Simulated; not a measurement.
# AlTl3: a trial structure relaxed, part 3 of 3

Where does AlTl3 go from the start given, Ni3Sn (D0_19) type (P6_3/mmc, No. 194)?

DFT PBE, scalar-relativistic, plane waves, PAW. The steps go on from the part before.

**4. Changing settings: mp_grid.grid [5, 5, 6], preconditioner local_kerker**

The input, input.yaml:

```yaml
crystal:
  lattice:
    - [7.0521875293, 0.0, 0.0]
    - [-3.5260937646, 6.1073735527, 0.0]
    - [0.0, 0.0, 5.2881395643]
  atoms:
    - { symbol: Al, position: [0.3333333333, 0.6666666667, 0.25] }
    - { symbol: Al, position: [0.6666666667, 0.3333333333, 0.75] }
    - { symbol: Tl, position: [0.8272982449, 0.6545964899, 0.25] }
    - { symbol: Tl, position: [0.1727017551, 0.8272982449, 0.75] }
    - { symbol: Tl, position: [0.3454035101, 0.1727017551, 0.25] }
    - { symbol: Tl, position: [0.1727017551, 0.3454035101, 0.75] }
    - { symbol: Tl, position: [0.8272982449, 0.1727017551, 0.25] }
    - { symbol: Tl, position: [0.6545964899, 0.8272982449, 0.75] }
basis:
  ecutwfc: 420
kpoints:
  mp_grid: { grid: [5, 5, 6] }
hamiltonian:
  xc: pbe
scf:
  occupations: { method: gaussian, width: 0.1 }
  mixing: { preconditioner: local_kerker }
output:
  forces: true
  eigenvalues: true
  stress: true
```

Command:

```console
$ dft run input.yaml --threads 1 --pin off --max-ram 2560MiB --backend cpu --events-out ev --progress --plain --runs-dir out
```

What it wrote, shortened:

```text
Warning: RAYON_NUM_THREADS=1 ignored (pool sized by the plan → 1); use --threads N
[...]
Pseudopotentials: kind: paw
Pseudopotential: Al, paw, valence charge 3, recommended cutoff 420 eV (normal), Al.paw
Pseudopotential: Tl, paw, valence charge 13, recommended cutoff 420 eV (normal), Tl.paw
Functional definition: PBE
[...]
Crystal: 8 atoms, lattice volume = 227.762 Å³
[...]
  atom   5  Tl     0.05059736     0.02921240     0.00000000
  atom   6  Tl     0.00000000     0.05842480     0.00000000
  atom   7  Tl    -0.05059736     0.02921240     0.00000000
  atom   8  Tl    -0.05059736    -0.02921240     0.00000000
[...]
--- Stress (GPa, compression-positive) ---
       -0.614269       0.000000       0.000000
        0.000000      -0.614269       0.000000
        0.000000       0.000000       1.888855
  P = ⅓ Tr σ = 0.2201 GPa (2.201 kbar)
--- Band table (eV; the first three rows and the last of 20) ---
[...]
```

Run time: 14 s. Hardware: 1 thread of Arm Neoverse V1, shared host; peak memory 0.49 GiB.

| run | ending | energy change | pressure (GPa) | gap (eV) | force (eV/Å) | cycles | time |
| --- | --- | --- | --- | --- | --- | --- | --- |
| step 3 | converged | 0 | 0.0 | 0.00 | 0.00 | - | 4.3 min |
| variant | converged | +8.3 meV/atom | 0.2 | 0.00 | 0.06 | 6 | 14 s |

Changing the k-point mesh and mixing moves the energy by +8.3 meV/atom, and the largest force goes from 0.00 to 0.06 eV/Å. The energy is not variational in the mesh, so the sign tells nothing. Of the settings changed, the mesh is the one that moves energies this far. The variant is not converged in its settings.

**5. Relaxation repeated from the new cell**

The input, input.yaml:

```yaml
crystal:
  lattice:
    - [7.0521875293, 0.0, 0.0]
    - [-3.5260937646, 6.1073735527, 0.0]
    - [0.0, 0.0, 5.2881395643]
  atoms:
    - { symbol: Al, position: [0.3333333333, 0.6666666667, 0.25] }
    - { symbol: Al, position: [0.6666666667, 0.3333333333, 0.75] }
    - { symbol: Tl, position: [0.8272982449, 0.6545964899, 0.25] }
    - { symbol: Tl, position: [0.1727017551, 0.8272982449, 0.75] }
    - { symbol: Tl, position: [0.3454035101, 0.1727017551, 0.25] }
    - { symbol: Tl, position: [0.1727017551, 0.3454035101, 0.75] }
    - { symbol: Tl, position: [0.8272982449, 0.1727017551, 0.25] }
    - { symbol: Tl, position: [0.6545964899, 0.8272982449, 0.75] }
basis:
  ecutwfc: 420
kpoints:
  mp_grid: { grid: [6, 6, 8] }
hamiltonian:
  xc: pbe
scf:
  occupations: { method: gaussian, width: 0.1 }
output:
  forces: true
  stress: true
  eigenvalues: true
relax:
  adjacent_minimum: "off"
  f_tol: 0.01
  max_steps: 80
  cell: { stress_tol: 0.05 }
```

Command:

```console
$ dft run input.yaml --threads 1 --pin off --max-ram 2560MiB --backend cpu --events-out ev --progress --plain --runs-dir out
```

What it wrote:

```text
Warning: RAYON_NUM_THREADS=1 ignored (pool sized by the plan → 1); use --threads N
[... 9 set-up lines as earlier in the session ...]
Crystal: 8 atoms, lattice volume = 227.762 Å³
Basis set: ecut = 420 eV, 4415 PW (Γ), exchange–correlation on 96×96×72 points (8 copies of the dense FFT grid, shifted against one another)
Bands: 51, of which v1, the nominal top of the filled ones, is band 42 counted from 1 (41 counted from 0)
[... 1 set-up line as earlier in the session ...]
Space group: P63/mmc (ITA 194), of the structure as read, at distance tolerance 6.1e-5 Å
k-points: 35 of 288
[... 8 set-up lines as earlier in the session ...]
SCF iter   1: F=—  HF=-69738.397173 eV  |F-HF|=—  |Δ(HF+E_count)|=         —  Δρ=9.69e-4  dr2=3.18e-3  ethr=1.77e-3  ⟨swp⟩=6.2  Hψ=7029  notcnv=0
preconditioner: auto → Kerker (q_TF=auto, 2.310 Å⁻¹)  [metal: Δε(μ)=0.018 eV  Ē_g=11.437 eV  σ=0.100 eV  W_gap=0.10  n_scr=44 (ndim 8)  ℏωp=22.6 eV  f_vac=0.000  D(μ)=3.00/eV (n_scr^D=8)]
SCF iter   2: F=—  HF=-69738.392729 eV  |F-HF|=—  |Δ(HF+E_count)|=   4.44e-3  Δρ=6.55e-4  dr2=1.56e-3  ethr=3.79e-6  ⟨swp⟩=2.1  Hψ=3291  notcnv=0  defer=2
SCF iter   3: F=—  HF=-69738.392953 eV  |F-HF|=—  |Δ(HF+E_count)|=   2.24e-4  Δρ=1.04e-4  dr2=3.44e-5  ethr=1.86e-6  ⟨swp⟩=2.1  Hψ=2256  notcnv=0  defer=2
SCF iter   4: F=—  HF=-69738.393092 eV  |F-HF|=—  |Δ(HF+E_count)|=   1.38e-4  Δρ=3.59e-5  dr2=7.43e-6  ethr=4.10e-8  ⟨swp⟩=2.1  Hψ=3168  notcnv=0  defer=2
SCF iter   5: F=—  HF=-69738.393091 eV  |F-HF|=—  |Δ(HF+E_count)|=   6.43e-7  Δρ=1.31e-5  dr2=1.36e-6  ethr=8.84e-9  ⟨swp⟩=2.0  Hψ=1987  notcnv=0  defer=2
SCF iter   6: F=—  HF=-69738.393091 eV  |F-HF|=—  |Δ(HF+E_count)|=   1.90e-8  Δρ=3.93e-6  dr2=1.40e-7  ethr=1.62e-9  ⟨swp⟩=2.0  Hψ=2080  notcnv=0  defer=2
SCF iter   7: F=-69738.393091 eV  HF=-69738.393091 eV  |F-HF|=1.35e-9  |Δ(HF+E_count)|=   2.98e-9  Δρ=8.44e-7  dr2=3.04e-9  ethr=1.19e-10  ⟨swp⟩=8.6  Hψ=6129  notcnv=0
SCF 1 converged in 7 iterations: F = -69738.393091 eV  dr2 = 3.04e-9
relax step   1: F+E_penalty+E_count = -69738.39309092 eV  Δ(F+E_penalty+E_count) = +0.000e0 eV  max|allowed force component| = 1.338e-3 eV/Å  Δτ_max = 0.0000 Å  P = +0.004 GPa  Ω = 227.762 Å³  (7 SCF iters, dr2 threshold 1.00e-7 eV, accepted)
[... 2 set-up lines as earlier in the session ...]
iter 1 solved again at ethr=1.37e-8 eV; its pass at ethr=3.10e-3 eV (dr2=1.15e-5 eV) is discarded
SCF iter   1: F=—  HF=-69738.392948 eV  |F-HF|=—  |Δ(HF+E_count)|=         —  Δρ=1.13e-6  dr2=8.33e-9  ethr=1.37e-8  ⟨swp⟩=3.3  Hψ=12284  notcnv=0
preconditioner: auto → Kerker (q_TF=auto, 2.310 Å⁻¹)  [metal: Δε(μ)=0.019 eV  Ē_g=11.433 eV  σ=0.100 eV  W_gap=0.11  n_scr=44 (ndim 8)  ℏωp=22.6 eV  f_vac=0.000  D(μ)=2.99/eV (n_scr^D=8)]
SCF iter   2: F=—  HF=-69738.393091 eV  |F-HF|=—  |Δ(HF+E_count)|=   1.43e-4  Δρ=6.49e-7  dr2=1.27e-9  ethr=9.92e-12  ⟨swp⟩=2.5  Hψ=3327  notcnv=0
SCF iter   3: F=—  HF=-69738.393091 eV  |F-HF|=—  |Δ(HF+E_count)|=  1.31e-10  Δρ=3.42e-7  dr2=5.35e-10  ethr=1.51e-12  ⟨swp⟩=2.0  Hψ=3169  notcnv=0
SCF iter   4: F=—  HF=-69738.393091 eV  |F-HF|=—  |Δ(HF+E_count)|=  1.16e-10  Δρ=9.55e-8  dr2=8.36e-11  ethr=1.00e-12  ⟨swp⟩=1.2  Hψ=1800  notcnv=0
SCF iter   5: F=-69738.393091 eV  HF=-69738.393091 eV  |F-HF|=1.46e-11  |Δ(HF+E_count)|=  4.37e-11  Δρ=5.51e-8  dr2=1.04e-11  ethr=1.00e-12  ⟨swp⟩=5.1  Hψ=5600  notcnv=0
SCF 2 converged in 5 iterations: F = -69738.393091 eV  dr2 = 1.04e-11
relax step   2: F+E_penalty+E_count = -69738.39309092 eV  Δ(F+E_penalty+E_count) = -1.426e-9 eV  max|allowed force component| = 1.344e-3 eV/Å  Δτ_max = 0.0000 Å  P = +0.004 GPa  Ω = 227.762 Å³  stress off target by 1.63e-2 GPa  SCF on the basis re-selected at this cell (its energy is not comparable with the rows above)  (5 SCF iters)
basis re-selected at this cell: Δ(F+E_penalty+E_count) = -1.426e-9 eV, ΔP = -0.000 GPa vs the last step (what re-selecting the basis moved, of the pressure what is left beyond the Pulay correction that the steps carried, after the strain that the cell walked since its last selection, with what the two solves' SCF thresholds leave and, on support functions, any second-order correction that the steps lacked; it is no measure of the basis error at this ecutwfc). This SCF's stress stands 1.63e-2 GPa from its target on what of the cell is left free (relax.cell.stress_tol is 5.00e-2 GPa) and its largest allowed force component is 1.34e-3 eV/Å (relax.f_tol is 1.00e-2 eV/Å): within both
SCF converged after 5 iterations
Free energy (F): -69738.393091 eV
Harris-Foulkes:  -69738.393091 eV  (|F-HF|=1.46e-11)
Internal energy: -69738.378142 eV  (E = F + TS)
E sigma→0 (E₀):  -69738.385616 eV
Entropy (-TS):   -0.014949 eV (-1.869 meV/atom)
Fermi energy:    8.675713 eV
--- Per-component energies (eV) ---
  E_band       = -51.362780
  E_kinetic    = 2037.864822
  E_local      = -6121.410499  (includes V_loc(G=0)·N_el)
  E_nonlocal   = 1924.663409
  E_hartree    = 2327.824904
  E_xc         = -1459.192639
  E_vxc        = -904.585656  (∫ρ·V_xc dr)
  E_paw        = -61919.141262  (= ΣΔE_a)
  E_vpaw       = -1643.544936  (= ΣTr[D̂ρ^β])
  E_aug_tail   = 0.000200  (compensation charges beyond the density's cutoff)
  E_ewald      = -6528.987076
  E_smearing   = -0.014949  (= −TS)
  E_closure    = -0.000000  (closes the sum)
  Σ components = -69738.393091   (vs F -69738.393091, Δ=0.00e0)
--- Forces (eV/Å), atoms counted from 1 ---
  atom   1  Al     0.00000000    -0.00000000     0.00000000
  atom   2  Al    -0.00000000     0.00000000     0.00000000
  atom   3  Tl     0.00000000     0.00134366     0.00000000
  atom   4  Tl    -0.00116365     0.00067183     0.00000000
  atom   5  Tl    -0.00116365    -0.00067183     0.00000000
  atom   6  Tl    -0.00000000    -0.00134366     0.00000000
  atom   7  Tl     0.00116365    -0.00067183     0.00000000
  atom   8  Tl     0.00116365     0.00067183     0.00000000
  max |Σ_I F_I| component: 6.07e-18 eV/Å
--- Stress (GPa, compression-positive) ---
       -0.002732       0.000000       0.000000
        0.000000      -0.002732       0.000000
        0.000000       0.000000       0.016297
  P = ⅓ Tr σ = 0.0036 GPa (0.036 kbar)
--- Band table (eV; the first three rows and the last of 35) ---
  k-point 0: bands = ["-3.0701", "-3.0509", "-3.0391", "-3.0391", "-2.9664", "-2.9247", "-2.9073", "-2.9012", "-2.9012", "-2.8752", "-2.8752", "-2.8094", "-2.8094", "-2.6608", "-2.6494", "-2.6494", "-2.6392", "-2.6088", "-2.6088", "-2.5759", "-2.5759", "-2.5365", "-2.5365", "-2.4457", "-2.4457", "-2.4263", "-2.4238", "-2.4238", "-2.3559", "-2.2984", "-0.9243", "2.7305", "2.7305", "3.0104", "3.7839", "3.7839", "4.9286", "5.2059", "6.1164", "8.4560", "8.4560", "8.8139", "9.5320", "9.5461", "9.5461", "10.0023", "10.0577", "10.0577", "11.8123", "11.8123", "11.8173"]
  k-point 1: bands = ["-3.0655", "-3.0635", "-3.0304", "-3.0304", "-2.9508", "-2.9148", "-2.9148", "-2.9043", "-2.8872", "-2.8758", "-2.8758", "-2.8180", "-2.8180", "-2.7271", "-2.6258", "-2.6258", "-2.6089", "-2.6089", "-2.5990", "-2.5807", "-2.5807", "-2.5321", "-2.5321", "-2.4893", "-2.4893", "-2.4318", "-2.3882", "-2.3882", "-2.3570", "-2.3163", "-0.8350", "2.8080", "2.8080", "2.8463", "3.8512", "3.8512", "4.5342", "5.0392", "7.2024", "7.7309", "7.7309", "7.8951", "8.9411", "8.9411", "9.4735", "10.5732", "10.9568", "10.9568", "11.8363", "11.8363", "12.4332"]
  k-point 2: bands = ["-3.0732", "-3.0462", "-3.0067", "-3.0067", "-2.9501", "-2.9336", "-2.9336", "-2.8827", "-2.8827", "-2.8456", "-2.8404", "-2.8404", "-2.8197", "-2.8170", "-2.6180", "-2.6180", "-2.6128", "-2.6128", "-2.5841", "-2.5651", "-2.5651", "-2.5273", "-2.5273", "-2.5103", "-2.5103", "-2.4621", "-2.3648", "-2.3648", "-2.3603", "-2.3515", "-0.5636", "2.2007", "3.0371", "3.0371", "4.0095", "4.0095", "4.2805", "5.3567", "6.7831", "6.7831", "6.8460", "7.9352", "7.9352", "8.4534", "8.9141", "11.9770", "12.1393", "12.1393", "12.4268", "12.4268", "12.8053"]
  k-point 34: bands = ["-2.9786", "-2.9786", "-2.9372", "-2.9372", "-2.8579", "-2.8579", "-2.8542", "-2.8542", "-2.7861", "-2.7861", "-2.7763", "-2.7763", "-2.7314", "-2.7314", "-2.6877", "-2.6877", "-2.6854", "-2.6854", "-2.6179", "-2.6179", "-2.6108", "-2.6108", "-2.5966", "-2.5966", "-2.5510", "-2.5510", "-2.4731", "-2.4731", "-2.4041", "-2.4041", "1.6066", "1.6066", "1.9691", "1.9691", "2.5783", "2.5783", "5.1304", "5.1304", "7.5071", "7.5071", "8.6803", "8.6803", "10.2195", "10.2195", "10.3336", "10.3336", "11.0049", "11.0049", "12.1655", "12.1655", "12.5621"]
--- Relaxed structure (1 steps of the walk, 1 accepted, 1 SCFs on fresh bases) ---
  F+E_penalty+E_count = -69738.39309092 eV   max|allowed force component| = 1.344e-3 eV/Å   (the final SCF, on the basis selected at the relaxed cell)
  cell:  # Å, volume = 227.7620 Å³
    - [7.052187529342946, -2.8867596053874772e-11, 0.0]
    - [-3.526093764646473, 6.107373552677242, 0.0]
    - [0.0, 0.0, 5.2881395643]
  atoms:
    - { symbol: Al, position: [0.33333333333333337, 0.6666666666666667, 0.24999999999999997] }
    - { symbol: Al, position: [0.666666666666667, 0.3333333333333333, 0.7499999999999999] }
    - { symbol: Tl, position: [0.8272982449333335, 0.6545964898666667, 0.24999999999999997] }
    - { symbol: Tl, position: [0.17270175506666663, 0.8272982449333334, 0.7499999999999999] }
    - { symbol: Tl, position: [0.34540351013333337, 0.17270175506666666, 0.24999999999999997] }
    - { symbol: Tl, position: [0.17270175506666668, 0.3454035101333333, 0.7499999999999999] }
    - { symbol: Tl, position: [0.8272982449333336, 0.17270175506666668, 0.24999999999999997] }
    - { symbol: Tl, position: [0.6545964898666667, 0.8272982449333333, 0.7499999999999999] }
```

Run time: 55 s. Hardware: 1 thread of Arm Neoverse V1, shared host; peak memory 0.6 GiB.

Relaxation path:

| step | energy from step 1 (eV/cell) | largest force component (eV/Å) | pressure (GPa) | volume (Å³) |
| --- | --- | --- | --- | --- |
| 1 | 0.0000 | 0.0013 | 0.00 | 227.76 |
| 2 | 0.0000 | 0.0013 | 0.00 | 227.76 |

Step 1 is the start. Step 2 repeats the geometry before it on a plane-wave basis chosen anew for that cell, so its energy need not be comparable with the rows above.

|  | before | after | change |
| --- | --- | --- | --- |
| a (Å) | 7.052 | 7.052 | 0.0 % |
| b (Å) | 7.052 | 7.052 | 0.0 % |
| c (Å) | 5.288 | 5.288 | 0.0 % |
| volume (Å³/atom) | 28.47 | 28.47 | 0.0 % |
| shortest distance (Å) | 3.293 | 3.293 | 0.0 % |
| space group (0.01 Å) | P6_3/mmc | P6_3/mmc | same |

Forces and stress were held to the start's 24 operations: a distortion of lower symmetry was not tested.

**6. Changing settings: symmetry.detect false, ecutwfc 29.4 Ry, lower_state_search standard**

Changes to input.yaml since step 5:

```diff
@@ -14,4 +14,5 @@
     - { symbol: Tl, position: [0.6545964899, 0.8272982449, 0.75] }
+  symmetry: { detect: false }
 basis:
-  ecutwfc: 420
+  ecutwfc: "29.4 Ry"
 kpoints:
@@ -22,10 +23,6 @@
   occupations: { method: gaussian, width: 0.1 }
+  lower_state_search: standard
 output:
   forces: true
+  eigenvalues: true
   stress: true
-  eigenvalues: true
-relax:
-  adjacent_minimum: "off"
-  f_tol: 0.01
-  max_steps: 80
-  cell: { stress_tol: 0.05 }
```

Command:

```console
$ dft run input.yaml --threads 1 --pin off --max-ram 2560MiB --backend cpu --events-out ev --progress --plain --runs-dir out
```

What it wrote, shortened:

```text
Warning: basis.ecutwfc = 400.00737781602356 eV is below the records' recommended 420 eV, and the density's cutoff is lower with it unless basis.ecutrho_ratio is high enough to keep the records' density cutoff: compare with a run at a higher cutoff
Warning: RAYON_NUM_THREADS=1 ignored (pool sized by the plan → 1); use --threads N
[...]
[... 4 set-up lines as earlier in the session ...]
[...]
  atom   2  Al    -0.00000028     0.00000011    -0.00000002
  atom   3  Tl    -0.00000043     0.00150256     0.00000005
  atom   4  Tl    -0.00130168     0.00075154    -0.00000002
  atom   5  Tl    -0.00130138    -0.00075100     0.00000002
  atom   6  Tl     0.00000028    -0.00150279    -0.00000004
  atom   7  Tl     0.00130138    -0.00075142     0.00000004
  atom   8  Tl     0.00130130     0.00075119     0.00000007
[...]
--- Stress (GPa, compression-positive) ---
       -0.001583       0.000000      -0.000000
        0.000000      -0.001583      -0.000000
       -0.000000      -0.000000       0.018869
  P = ⅓ Tr σ = 0.0052 GPa (0.052 kbar)
--- Band table (eV; the first three rows and the last of 148) ---
[...]
```

Wall time 2 min (1 thread of Arm Neoverse V1, shared host); peak memory 1.1 GiB.

| run | ending | energy change | pressure (GPa) | gap (eV) | force (eV/Å) | cycles | time |
| --- | --- | --- | --- | --- | --- | --- | --- |
| step 5 | converged | 0 | 0.0 | 0.00 | 0.00 | - | 55 s |
| variant | converged | +0.5 meV/atom | 0.0 | 0.00 | 0.00 | 7 | 2 min |

Changing the use of symmetry, cutoff and search for lower states moves the energy by +0.5 meV/atom. The log warns that the cutoff is under what these potentials recommend, so the shift holds truncation error.

**7. Results**

This closing draws on all 3 parts. Changes of volume or cell count from the first structure of part 1.

Formation energies count from the elements, computed with the same settings in runs not shown here.

```
                          quantity                                                                       value
                              cell  a = 7.052 Å, b = 7.052 Å, c = 5.288 Å, α = 90.00°, β = 90.00°, γ = 120.00°
                       space group                                                          P6_3/mmc (No. 194)
                            volume                                                               28.47 Å³/atom
                   gap on the mesh                                                                none (metal)
formation energy from the elements                                                              +0.191 eV/atom
```

What this shows: The space group stayed P6_3/mmc, and from the first guess the volume went from 25.94 to 28.47 Å³/atom. The formation energy of +0.19 eV/atom is positive, so the elements lie lower than this structure; another structure of the compound can lie lower. Spin-orbit coupling is left out for Tl.
